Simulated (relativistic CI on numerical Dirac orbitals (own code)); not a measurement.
# Ac LXIX (Ac⁶⁸⁺): levels and lines

The task is the spectrum of Ac⁶⁸⁺: levels, purity of their labels, lifetimes and lines; runs with one setting changed show what the result hangs on.

Method: Dirac-Coulomb-Breit CI, KLI orbitals optimised for each configuration, model QED (radiative potential, 1s self-energy scaled to tabulated hydrogen-like ionisation energies). Code: relativistic CI on numerical Dirac orbitals (own code) version 4.

**1. The system**

* ion: Ac⁶⁸⁺ (Ac LXIX)
* nuclear charge: 89
* electrons: 21
* isotope: A = 227
* first configuration typed: [Ar] 3d3

The outer shells:

first configuration typed
```
[Ar] core
3d [↑ ][↑ ][↑ ][  ][  ]
```

**2. Base run**

Settings, as recorded:

```ini
atom Ac  Z=89  charge=68  electrons=21
nucleus A=227  rms_radius_fm=5.6697
hamiltonian dirac-coulomb  breit=on  qed=on  c_scale=1
orbitals kli  potential=per-configuration
slater_scale 1
correlation none
mixing on
configurations
  [Ar] 3d3
  [Ne] 3s2 3p5 3d4
  [Ne] 3s 3p6 3d4
  [Ar] 3d2 4s
  [Ar] 3d2 4p
  [Ar] 3d2 4d
  [Ne] 3s2 3p5 3d3 4s
  [Ar] 3d2 4f
  [Ne] 3s2 3p5 3d3 4p
  [Ne] 3s 3p6 3d3 4s
  [Ar] 3d 4s 4p
  [Ne] 3p6 3d4 4p
  [Ne] 3s 3p6 3d3 4p
  [Ar] 3d2 5s
  [Ar] 3d2 5p
  [Ar] 3d 4p 4d
  [Ar] 3d2 5d
  [Ar] 3d2 5f
  [Ar] 3d2 5g
  [Ar] 3d2 6s
  [Ne] 3s 3p6 3d2 4s 4p
  [Ne] 3p6 3d5
  [Ne] 3p5 3d6
  [Ne] 3p5 3d5 4s
  [Ar] 3d 4s2
  [Ar] 4s2 4p
  [Ar] 4s2 4d
  [Ne] 3p6 3d4 4s
  [Ne] 3p5 3d4 4s2
  [Ar] 3d 4s 4d
  [Ar] 4s 4p 4d
  [Ar] 4s 4d2
  [Ne] 3s2 3p5 3d 4s2 4d
  [Ar] 3d 4p2
  [Ar] 4s 4p2
  [Ar] 4p3
  [Ar] 4p2 4d
  [Ne] 3s2 3p5 3d 4s 4p2
  [Ar] 3d 4d2
  [Ar] 4p 4d2
  [Ar] 4d3
  [Ne] 3s2 3p5 3d 4s 4d2
  [Ne] 3s 3p6 3d2 4s2
  [Ne] 3s 3p6 3d 4s2 4p
  [Ne] 3s 3p6 3d 4s2 4d
end
```

Launch:

```console
$ python run_levels.py task.json out
```

One command runs all members of the session, one after another, from task.json.

Main fields of the result record, rounded:

```text
status: converged
levels [i, E_cm, J2, conf, term, w_term, jj, w_jj, g, tau_s]:
  - [0, 0, 3, "3s2 3p6 3d3", "2D", 0.4255, "3d3/2^3", 0.9958, 0.7447, "-"]
  - [1, 1329729.5, 5, "3s2 3p6 3d3", "4F", 0.785, "3d3/2^2 3d5/2", 0.997, 1.051, 1.993e-08]
  - [2, 1392896.7, 3, "3s2 3p6 3d3", "4P", 0.3769, "3d3/2^2 3d5/2", 0.9967, 1.142, 2.541e-08]
  - [3, 1421615.5, 9, "3s2 3p6 3d3", "2H", 0.4952, "3d3/2^2 3d5/2", 0.9981, 1.014, "-"]
  - [4, 1433591.3, 7, "3s2 3p6 3d3", "2G", 0.5069, "3d3/2^2 3d5/2", 0.9922, 1.02, 3.892e-05]
  - [5, 1450112.4, 1, "3s2 3p6 3d3", "4P", 0.5548, "3d3/2^2 3d5/2", 0.9991, 1.762, 6.911e-08]
  - [6, 1710937.5, 5, "3s2 3p6 3d3", "2D", 0.5128, "3d3/2^2 3d5/2", 0.9906, 1.193, 3.102e-07]
  - [7, 2745802.2, 7, "3s2 3p6 3d3", "4F", 0.7193, "3d3/2 3d5/2^2", 0.9965, 1.127, 1.191e-08]
  - [8, 2793763.7, 9, "3s2 3p6 3d3", "4F", 0.4767, "3d3/2 3d5/2^2", 0.9948, 1.119, 1.997e-08]
  - [9, 2857398.3, 3, "3s2 3p6 3d3", "4P", 0.3983, "3d3/2 3d5/2^2", 0.9983, 1.083, 1.083e-08]
  - [10, 2885076.6, 11, "3s2 3p6 3d3", "2H", 0.9998, "3d3/2 3d5/2^2", 0.9998, 1.072, 5.363e-08]
  - [11, 2888217.5, 1, "3s2 3p6 3d3", "2P", 0.5549, "3d3/2 3d5/2^2", 0.9991, 1.541, 1.608e-08]
  - [12, 2893366.4, 5, "3s2 3p6 3d3", "4P", 0.4458, "3d3/2 3d5/2^2", 0.9899, 1.317, 1.905e-08]
  - [13, 2973440.3, 3, "3s2 3p5 3d4", "4D*", 0.1957, "3p3/2^3 3d3/2^4", 0.9848, 1.37, 4.361e-11]
  - [14, 2989869.7, 7, "3s2 3p6 3d3", "2F", 0.7457, "3d3/2 3d5/2^2", 0.9953, 1.068, 4.174e-08]
  - [15, 3000839.6, 5, "3s2 3p6 3d3", "2F", 0.4734, "3d3/2 3d5/2^2", 0.9938, 1.069, 3.099e-08]
  - [16, 3225807.8, 3, "3s2 3p6 3d3", "2D", 0.8441, "3d3/2 3d5/2^2", 0.9919, 0.8426, 2.496e-08]
  - [17, 4217051.4, 9, "3s2 3p6 3d3", "2G", 0.4681, "3d5/2^3", 0.9962, 1.166, 1.061e-08]
  - [18, 4236187.9, 5, "3s2 3p5 3d4", "4D*", 0.2925, "3p3/2^3 3d3/2^3 3d5/2", 0.9845, 1.446, 3.831e-11]
  - [19, 4317346.2, 1, "3s2 3p5 3d4", "4P*", 0.271, "3p3/2^3 3d3/2^3 3d5/2", 0.9898, 1.704, 1.901e-11]
  - [20, 4326818.6, 3, "3s2 3p5 3d4", "2D*", 0.2502, "3p3/2^3 3d3/2^3 3d5/2", 0.99, 1.305, 5.664e-11]
  - [21, 4340038.6, 9, "3s2 3p5 3d4", "4F*", 0.2689, "3p3/2^3 3d3/2^3 3d5/2", 0.9847, 1.167, 4.863e-11]
  - [22, 4345997.3, 7, "3s2 3p5 3d4", "2F*", 0.2574, "3p3/2^3 3d3/2^3 3d5/2", 0.982, 1.188, 3.861e-11]
  - [23, 4368141, 3, "3s2 3p6 3d3", "2P", 0.4539, "3d5/2^3", 0.9928, 1.16, 1.026e-08]
  - [24, 4372960.2, 11, "3s2 3p5 3d4", "2H*", 0.3021, "3p3/2^3 3d3/2^3 3d5/2", 0.9917, 1.126, 7.837e-11]
  - [25, 4410751.4, 7, "3s2 3p5 3d4", "2F*", 0.1998, "3p3/2^3 3d3/2^3 3d5/2", 0.9788, 1.111, 3.16e-11]
  - [26, 4470943.6, 5, "3s2 3p5 3d4", "2D*", 0.2326, "3p3/2^3 3d3/2^3 3d5/2", 0.9828, 1.049, 2.605e-11]
  - [27, 4474135.7, 5, "3s2 3p6 3d3", "2D", 0.5697, "3d5/2^3", 0.9911, 1.166, 9.259e-09]
  - [28, 4517369.7, 3, "3s2 3p5 3d4", "4D*", 0.2151, "3p3/2^3 3d3/2^3 3d5/2", 0.9653, 1.354, 2.75e-11]
  - [29, 4547693.3, 5, "3s2 3p5 3d4", "4D*", 0.2399, "3p3/2^3 3d3/2^3 3d5/2", 0.9809, 1.234, 5.525e-11]
  - [30, 4552529.4, 9, "3s2 3p5 3d4", "2G*", 0.3189, "3p3/2^3 3d3/2^3 3d5/2", 0.9862, 1.106, 9.404e-11]
  - [31, 4595272.2, 7, "3s2 3p5 3d4", "2F*", 0.2432, "3p3/2^3 3d3/2^3 3d5/2", 0.9792, 1.123, 5.834e-11]
  - [32, 4771883.5, 1, "3s2 3p5 3d4", "4D*", 0.4125, "3p3/2^3 3d3/2^3 3d5/2", 0.9874, 0.5499, 3.933e-13]
  - [33, 4821145.9, 5, "3s2 3p5 3d4", "2F*", 0.4027, "3p3/2^3 3d3/2^3 3d5/2", 0.9837, 0.8567, 3.323e-13]
  - [34, 4895842.1, 3, "3s2 3p5 3d4", "2D*", 0.3947, "3p3/2^3 3d3/2^3 3d5/2", 0.9826, 0.8194, 2.896e-13]
  - [35, 5606990.8, 7, "3s2 3p5 3d4", "6D*", 0.2989, "3p3/2^3 3d3/2^2 3d5/2^2", 0.9737, 1.368, 1.979e-11]
  - [36, 5613390.5, 9, "3s2 3p5 3d4", "6D*", 0.2779, "3p3/2^3 3d3/2^2 3d5/2^2", 0.9794, 1.239, 5.069e-11]
  - [37, 5671049.6, 11, "3s2 3p5 3d4", "4G*", 0.3158, "3p3/2^3 3d3/2^2 3d5/2^2", 0.9904, 1.187, 5.08e-11]
  - [38, 5671605.1, 1, "3s2 3p5 3d4", "4P*", 0.3097, "3p3/2^3 3d3/2^2 3d5/2^2", 0.9949, 1.546, 4.585e-11]
  - [39, 5675889.3, 3, "3s2 3p5 3d4", "4F*", 0.2261, "3p3/2^3 3d3/2^2 3d5/2^2", 0.9899, 1.355, 1.357e-11]
  - [40, 5704108.4, 5, "3s2 3p5 3d4", "6P*", 0.2339, "3p3/2^3 3d3/2^2 3d5/2^2", 0.9847, 1.34, 3.769e-11]
  - [41, 5711750.5, 13, "3s2 3p5 3d4", "4I*", 0.4562, "3p3/2^3 3d3/2^2 3d5/2^2", 0.9961, 1.137, 5.195e-11]
  - [42, 5735623.4, 15, "3s2 3p5 3d4", "2K*", 0.5522, "3p3/2^3 3d3/2^2 3d5/2^2", 0.9976, 1.108, 0.0002539]
  - [43, 5741890.3, 7, "3s2 3p5 3d4", "4F*", 0.2186, "3p3/2^3 3d3/2^2 3d5/2^2", 0.997, 1.065, 1.242e-11]
  - [44, 5744421.3, 11, "3s2 3p5 3d4", "4G*", 0.3088, "3p3/2^3 3d3/2^2 3d5/2^2", 0.9934, 1.132, 8.953e-11]
  - "... 355 more rows left out ..."
lines, the strongest and those to the lowest levels [upper, lower, type, S_au, A_per_s, branching]:
  - [1, 0, "M1", 4.746, 5.017e+07, 1]
  - [2, 0, "M1", 2.159, 3.935e+07, 0.9997]
  - [5, 0, "M1", 0.3509, 1.443e+07, 0.9973]
  - [6, 0, "M1", 0.1373, 3.092e+06, 0.959]
  - [7, 1, "M1", 6.995, 6.697e+07, 0.7973]
  - [9, 1, "M1", 1.002, 2.409e+07, 0.2608]
  - [9, 2, "M1", 2.638, 5.587e+07, 0.6049]
  - [11, 2, "M1", 0.0859, 3.874e+06, 0.06227]
  - [12, 1, "M1", 0.3493, 6.004e+06, 0.1144]
  - [12, 2, "M1", 2.142, 3.254e+07, 0.6198]
  - [14, 1, "M1", 0.1144, 1.765e+06, 0.07367]
  - [15, 1, "M1", 0.03236, 6.789e+05, 0.02104]
  - [16, 1, "M1", 0.1403, 6.448e+06, 0.1609]
  - [16, 2, "M1", 0.07879, 3.272e+06, 0.08165]
  - [262, 0, "E2", 6.252e-05, 1.791e+10, 0.1315]
  - [262, 1, "E2", 0.0001518, 3.316e+10, 0.2435]
  - [262, 2, "E2", 0.0001414, 3.048e+10, 0.2239]
  - [263, 0, "E2", 0.0002753, 5.273e+10, 0.2934]
  - [263, 1, "E2", 8.368e-05, 1.223e+10, 0.06805]
  - [263, 2, "E2", 3.343e-05, 4.822e+09, 0.02683]
  - [264, 0, "E2", 6.815e-05, 4.113e+10, 0.2483]
  - [264, 1, "E2", 3.066e-05, 1.416e+10, 0.08545]
  - [269, 1, "E2", 0.0002226, 3.239e+10, 0.2143]
  - [269, 2, "E2", 9.48e-05, 1.362e+10, 0.09014]
  - [270, 1, "E2", 5.883e-05, 1.144e+10, 0.06736]
  - [303, 0, "E1", 0.009112, 6.922e+13, 0.998]
  - [344, 1, "E1", 0.009599, 5.436e+13, 0.8925]
  - [356, 3, "E1", 0.01592, 5.999e+13, 0.9975]
n_levels_all: 4747
total_energy [Ha]: -20633.409579
configurations [conf, odd, states, E_av_cm, breit_Ha, qed_Ha, corr_Ha]:
  - ["3s2 3p6 3d3", 0, 120, 2.61441e+06, 29.04, 23.04, "-"]
  - ["3s2 3p5 3d4", 1, 1260, 8.80469e+06, 28.75, 22.98, "-"]
  - ["3s 3p6 3d4", 0, 420, 1.57421e+07, 28.84, 22.67, "-"]
  - ["3s2 3p6 3d2 4s", 0, 90, 2.70555e+07, 28.97, 23.18, "-"]
  - ["3s2 3p6 3d2 4p", 1, 270, 2.97268e+07, 29, 23.07, "-"]
  - ["3s2 3p6 3d2 4d", 0, 450, 3.22088e+07, 28.89, 23.05, "-"]
  - ["3s2 3p5 3d3 4s", 1, 1440, 3.31432e+07, 28.67, 23.12, "-"]
  - ["3s2 3p6 3d2 4f", 1, 630, 3.37427e+07, 28.81, 23.04, "-"]
  - ["3s2 3p5 3d3 4p", 0, 4320, 3.58179e+07, 28.7, 23.01, "-"]
  - ["3s 3p6 3d3 4s", 0, 480, 4.01152e+07, 28.76, 22.81, "-"]
  - ["3s2 3p6 3d 4s 4p", 1, 120, 5.45042e+07, 28.94, 23.21, "-"]
  - ["3p6 3d4 4p", 1, 1260, 5.59188e+07, 28.59, 22.33, "-"]
  - ["3s 3p6 3d3 4p", 1, 1440, 4.27636e+07, 28.78, 22.7, "-"]
  - ["3s2 3p6 3d2 5s", 0, 90, 4.2645e+07, 28.88, 23.11, "-"]
  - "... 31 more rows left out ..."
radial 3s2 3p6 3d3 [Ha, bohr]: {"<r^-3>(3d)": 1395.0, "<r^1>(3d)": 0.13339, "<r^2>(3d)": 0.020577, "<r^4>(3d)": 0.00070638, "F2(3d,3d)": 3.4975, "F4(3d,3d)": 2.2618, "zeta(3d)": 2.6022}
radial 3s2 3p5 3d4 [Ha, bohr]: {"<r^-3>(3p)": 8823.9, "<r^1>(3p)": 0.14802, "<r^2>(3p)": 0.025513, "<r^4>(3p)": 0.0010063, "zeta(3p)": 20.362, "<r^-3>(3d)": 1392.1, "<r^1>(3d)": 0.13351, "<r^2>(3d)": 0.020614, "<r^4>(3d)": 0.000709, "F2(3d,3d)": 3.494, "F4(3d,3d)": 2.2595, "F2(3p,3d)": 3.0141, "G1(3p,3d)": 3.1753, "G3(3p,3d)": 2.126, "zeta(3d)": 2.5867}
ionisation_energy [eV]: 8121.81
```

Wall time 8.3 s (1 thread of Intel Xeon Platinum 8375C at 2.90GHz (Ice Lake), shared host).

The lowest levels, by name:

| level | energy (eV) | LS purity (%) | jj purity (%) | radiative lifetime (s) |
| --- | --- | --- | --- | --- |
| 3d3 [3d3/2^3] J=3/2 | 0.00 | 43 | 100 | - |
| 3d3 [3d3/2^2 3d5/2] J=5/2 | 164.87 | 78 | 100 | 2e-08 |
| 3d3 [3d3/2^2 3d5/2] J=3/2 | 172.70 | 38 | 100 | 2.5e-08 |
| 3d3 [3d3/2^2 3d5/2] J=9/2 | 176.26 | 50 | 100 | - |
| 3d3 [3d3/2^2 3d5/2] J=7/2 | 177.74 | 51 | 99 | 3.9e-05 |
| 3d3 [3d3/2^2 3d5/2] J=1/2 | 179.79 | 55 | 100 | 6.9e-08 |
| 3d3 [3d3/2^2 3d5/2] J=5/2 (ii) | 212.13 | 51 | 99 | 3.1e-07 |
| 3d3 [3d3/2 3d5/2^2] J=7/2 | 340.44 | 72 | 100 | 1.2e-08 |
| 3d3 [3d3/2 3d5/2^2] J=9/2 | 346.38 | 48 | 99 | 2e-08 |
| 3d3 [3d3/2 3d5/2^2] J=3/2 | 354.27 | 40 | 100 | 1.1e-08 |
| 3d3 2H11/2 | 357.70 | 100 | 100 | 5.4e-08 |
| 3d3 [3d3/2 3d5/2^2] J=1/2 | 358.09 | 55 | 100 | 1.6e-08 |
| 3d3 [3d3/2 3d5/2^2] J=5/2 | 358.73 | 45 | 99 | 1.9e-08 |
| 3p5 3d4 [3p3/2^3 3d3/2^4] J=3/2° | 368.66 | 20 | 98 | 4.4e-11 |

Where the configurations lie:

| configuration | levels among the lowest 60 | parity | lowest (eV) | highest (eV) |
| --- | --- | --- | --- | --- |
| 3d3 | 19 | even | 0.00 | 554.72 |
| 3p5 3d4 | 41 | odd | 368.66 | 745.98 |

The strongest allowed lines among the lowest 400 of 4747 levels, ranked by gA:

| upper | lower | wavelength (nm) | A (1/s) |
| --- | --- | --- | --- |
| 3p5 3d3 4s [3p3/2^3 3d3/2^2 3d5/2 4s] J=11/2° (ii) | 3d3 [3d3/2^2 3d5/2] J=9/2 | 0.3552 | 6e+13 |
| 3p5 3d3 4s [3p3/2^3 3d3/2^2 3d5/2 4s] J=7/2° (ii) | 3d3 [3d3/2^2 3d5/2] J=5/2 | 0.3550 | 5.44e+13 |
| 3p5 3d3 4s [3p3/2^3 3d3/2^3 4s] J=5/2° (ii) | 3d3 [3d3/2^3] J=3/2 | 0.3542 | 6.92e+13 |
| 3p5 3d3 4s [3p3/2^3 3d3/2^2 3d5/2 4s] J=7/2° (vii) | 3d3 [3d3/2^2 3d5/2] J=5/2 (ii) | 0.3549 | 4.75e+13 |
| 3p5 3d3 4s [3p3/2^3 3d3/2^2 3d5/2 4s] J=9/2° (iii) | 3d3 [3d3/2^2 3d5/2] J=7/2 | 0.3553 | 3.65e+13 |
| 3p5 3d3 4s [3p3/2^3 3d3/2^2 3d5/2 4s] J=9/2° (v) | 3d3 [3d3/2^2 3d5/2] J=9/2 | 0.3532 | 3.6e+13 |
| 3p5 3d3 4s [3p3/2^3 3d3/2^2 3d5/2 4s] J=7/2° (vi) | 3d3 [3d3/2^2 3d5/2] J=7/2 | 0.3541 | 3.98e+13 |
| 3d2 4p [3d3/2 3d5/2 4p3/2] J=9/2° (ii) | 3d3 2H11/2 | 0.3648 | 2.74e+13 |
| 3p5 3d3 4s [3p3/2^3 3d3/2^2 3d5/2 4s] J=5/2° (x) | 3d3 [3d3/2^2 3d5/2] J=5/2 (ii) | 0.3530 | 4.53e+13 |
| 3p5 3d3 4s [3p3/2^3 3d3/2^2 3d5/2 4s] J=7/2° (iv) | 3d3 [3d3/2^2 3d5/2] J=9/2 | 0.3550 | 2.81e+13 |

[end of part 1 of 2]
